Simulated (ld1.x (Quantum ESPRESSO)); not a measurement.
# Mn: an input that ld1.x accepts and what odd changes do to it, part 2 of 2

A potential is built and tested first. Its input is then changed in one place at a time, on purpose and often against sense, to learn how the program reacts.

ld1.x (Quantum ESPRESSO) 7.5; PW91, fully relativistic. The steps go on from the part before.

## (5) Cutoff and ghost test in a Bessel basis

This step uses the generator's waves and projectors in a separate script. Basis: spherical Bessel functions vanishing at 20 bohr, q² up to the cutoff; potential fixed at the reference.

All-electron valence levels (Ry): 4s -0.6203, 4p1/2 -0.3108, 4p3/2 -0.3067, 3d3/2 -0.7950, 3d5/2 -0.7862. The lowest levels of each channel (Ry) by cutoff; the last column sums, over occupied levels, occupation times the distance from the level at 400 Ry. A positive value at high cutoff is not a bound level.

| cutoff (Ry) | s #1 | p1/2 #1 | p3/2 #1 | d3/2 #1 | d5/2 #1 | f #1 | Σ f·Δε (mRy) |
| --- | --- | --- | --- | --- | --- | --- | --- |
| 8 | -0.6178 | -0.3107 | -0.3065 | -0.0671 | -0.0671 | 0.0369 | 3616.7 |
| 15 | -0.6188 | -0.3108 | -0.3066 | -0.0698 | -0.0698 | 0.0369 | 3601.7 |
| 25 | -0.6202 | -0.3108 | -0.3067 | -0.0811 | -0.0813 | 0.0369 | 3542.6 |
| 40 | -0.6203 | -0.3108 | -0.3067 | -0.3776 | -0.3756 | 0.0369 | 2066.7 |
| 60 | -0.6203 | -0.3108 | -0.3067 | -0.7493 | -0.7416 | 0.0369 | 225.0 |
| 90 | -0.6203 | -0.3108 | -0.3067 | -0.7945 | -0.7858 | 0.0369 | 2.2 |
| 120 | -0.6203 | -0.3108 | -0.3067 | -0.7947 | -0.7860 | 0.0369 | 1.1 |
| 140 | -0.6203 | -0.3108 | -0.3067 | -0.7948 | -0.7861 | 0.0369 | 0.6 |
| 180 | -0.6203 | -0.3108 | -0.3067 | -0.7950 | -0.7862 | 0.0369 | 0.0 |
| 400 | -0.6203 | -0.3108 | -0.3067 | -0.7950 | -0.7862 | 0.0369 | 0.0 |

The sum stays within 10 mRy from 90 Ry and within 1 mRy from 140 Ry. The sum leaves out empty levels, which can need more. Ghost test: no level below the all-electron spectrum of its channel (s, p1/2, p3/2, d3/2, d5/2, f tested).

## (6) Odd change: functional typed as noxc

The input, Mn.in:

```
 &input
   title='Mn', zed=25., rel=2, dft='noxc', iswitch=3,
   config='[Ar] 3d5 4s1.5 4p0', rel_dist='average',
   nld=5, rlderiv=3.65, eminld=-3.0, emaxld=5.0, deld=0.02
 /
 &inputp
   pseudotype=2, tm=.true., lloc=-2, rcloc=2.35,
   nlcc=.true., rcore=1.30,
   file_pseudopw='Mn.UPF', file_wfcaegen='ae.wfc', file_wfcncgen='nc.wfc', file_beta='beta', file_chi='chi'
 /
3
4S  1  0   1.50   0.00  2.35  2.35  0.0
4P  2  1   0.00   0.00  3.35  3.35  0.0
3D  3  2   5.00   0.00  1.70  1.70  0.0
 &test
   configts(1)='3d5 4s1.5 4p0'
 /
```

Command:

```sh
$ ld1.x < Mn.in > Mn.out
```

What the program wrote to Mn.out (without the banner and most projector matrices):

```text
     Program LD1 v.7.5

 %%%%%%%%%%%%%%%%%%%%%%%%%%%%%%%%%%%%%%%%%%%%%%%%%%%%%%%%%%%%%%%%%%%%%%%%%%%%%%
     Error in routine set_dft_from_name (1):
     NOXC: unrecognized dft
 %%%%%%%%%%%%%%%%%%%%%%%%%%%%%%%%%%%%%%%%%%%%%%%%%%%%%%%%%%%%%%%%%%%%%%%%%%%%%%

     stopping ...
```

Run time: 0.01 s. Hardware: 1 thread, shared host.

The program refuses the input: "set_dft_from_name: NOXC: unrecognized dft".

## (7) Changed on purpose: count of waves off by +1

The input, Mn.in:

```
 &input
   title='Mn', zed=25., rel=2, dft='PW91', iswitch=3,
   config='[Ar] 3d5 4s1.5 4p0', rel_dist='average',
   nld=5, rlderiv=3.65, eminld=-3.0, emaxld=5.0, deld=0.02
 /
 &inputp
   pseudotype=2, tm=.true., lloc=-2, rcloc=2.35,
   nlcc=.true., rcore=1.30,
   file_pseudopw='Mn.UPF', file_wfcaegen='ae.wfc', file_wfcncgen='nc.wfc', file_beta='beta', file_chi='chi'
 /
4
4S  1  0   1.50   0.00  2.35  2.35  0.0
4P  2  1   0.00   0.00  3.35  3.35  0.0
3D  3  2   5.00   0.00  1.70  1.70  0.0
 &test
   configts(1)='3d5 4s1.5 4p0'
 /
```

Command:

```sh
$ ld1.x < Mn.in > Mn.out
```

The output, Mn.out (without the banner and most projector matrices):

```text
     Program LD1 v.7.5

 %%%%%%%%%%%%%%%%%%%%%%%%%%%%%%%%%%%%%%%%%%%%%%%%%%%%%%%%%%%%%%%%%%%%%%%%%%%%%%
     Error in routine read_psconfig (5010):
     reading pseudo wavefunctions configuration
 %%%%%%%%%%%%%%%%%%%%%%%%%%%%%%%%%%%%%%%%%%%%%%%%%%%%%%%%%%%%%%%%%%%%%%%%%%%%%%

     stopping ...
```

It took 0.01 s on 1 thread, shared host.

The program refuses the input: "read_psconfig: reading pseudo wavefunctions configuration".

## (8) Changed on purpose: rcloc set to 12.0 bohr

The input, Mn.in:

```
 &input
   title='Mn', zed=25., rel=2, dft='PW91', iswitch=3,
   config='[Ar] 3d5 4s1.5 4p0', rel_dist='average',
   nld=5, rlderiv=3.65, eminld=-3.0, emaxld=5.0, deld=0.02
 /
 &inputp
   pseudotype=2, tm=.true., lloc=-2, rcloc=12.0,
   nlcc=.true., rcore=1.30,
   file_pseudopw='Mn.UPF', file_wfcaegen='ae.wfc', file_wfcncgen='nc.wfc', file_beta='beta', file_chi='chi'
 /
3
4S  1  0   1.50   0.00  2.35  2.35  0.0
4P  2  1   0.00   0.00  3.35  3.35  0.0
3D  3  2   5.00   0.00  1.70  1.70  0.0
 &test
   configts(1)='3d5 4s1.5 4p0'
 /
```

Command:

```sh
$ ld1.x < Mn.in > Mn.out
```

What the program wrote to Mn.out (without the banner and most projector matrices):

```text
[... the first 47 lines are left out ...]
       (This warning will only be printed once per wavefunction)

     ------------------- End of pseudopotential generation -------------------

     [... all-electron run as in step 2 ...]


     Computing logarithmic derivative in   3.66891
     Computing logarithmic derivative in   3.66891
     Computing the partial wave expansion

     ---------------------- Testing the pseudopotential ----------------------

     Mn
     dirac relativistic calculation

     atomic number is 25.00   valence charge is  7.00
     dft =PW91   lsd =0 sic =0 latt =0  beta=0.20 tr2=1.0E-14
     mesh =1187 r(mesh) = 100.09544 xmin = -7.00 dx = 0.01250

     n l  j  nl             e AE (Ry)       e PS (Ry)    De AE-PS (Ry)
     3 2 1.5 3D   1( 2.00)       -0.79496       -0.79496       -0.00000
     3 2 2.5 3D   1( 3.00)       -0.78619       -0.78620        0.00001
     1 0 0.5 4S   1( 1.50)       -0.62027       -0.62028        0.00000
     2 1 0.5 4P   1( 0.00)       -0.31080       -0.31080       -0.00000
     2 1 1.5 4P   1( 0.00)       -0.30667       -0.30667        0.00000

     eps = 4.8E-15  iter =  9

     Etot =   -2317.025699 Ry,   -1158.512850 Ha,  -31524.740619 eV
     Etotps =   -34.552509 Ry,     -17.276255 Ha,    -470.110836 eV

     Ekin =      47.642933 Ry,      23.821466 Ha,     648.215125 eV
     Encl =     -41.850294 Ry,     -20.925147 Ha,    -569.402260 eV
     Ehrt =      25.109336 Ry,      12.554668 Ha,     341.629927 eV
     Ecxc =     -13.790869 Ry,      -6.895434 Ha,    -187.634331 eV
     (Ecc =      -5.489535 Ry,      -2.744768 Ha,     -74.688932 eV)
     Epseu=     -51.663615 Ry,     -25.831808 Ha,    -702.919297 eV

     ---------------------- End of pseudopotential test ----------------------
```

Wall time 0.82 s (1 thread, shared host).

The program runs through. The occupied levels of its test differ from the all-electron ones by at most 0.00001 Ry, against 0.00001 Ry before the change. Its log warns, though: "Warning: n=3, l=2 expected 0 nodes, found 1"; "(This warning will only be printed once per wavefunction)". Levels of the reference alone can't show what the change does to scattering or transferability.

## (9) How each run ended

The summary covers parts 1 to 2.

The unchanged input:

| quantity | value |
| --- | --- |
| cutoffs for 10 and 1 mRy, occupied levels | 90 Ry and 140 Ry |
| bound ghosts | none found |
| largest test error (AE − PS) | -308 meV, for 3d4 4s2 4p1 |
| largest phase difference near zero energy, channels read | 0.166 rad |

| odd change | end |
| --- | --- |
| functional typed as noxc | refused |
| count of waves off by +1 | refused |
| rcloc set to 12.0 bohr | ran through |

The unchanged input by itself. By total energies transferability is poor: the largest error is 308 meV on 4.4 eV, for 3d4 4s2 4p1. Freezing the core accounts for most of it. It counts as hard, with 90 Ry needed at the looser tolerance. The slowest occupied level is 3d: taken alone it needs 90 Ry to come within 1 mRy, against 18 Ry for 4s. The Bessel-basis test finds no level below the valence levels. Of the channels read, d3/2 scatters worst near zero energy, by up to 0.17 rad.

1 of the 3 changed inputs ran to the end; their files were not put through the further tests.
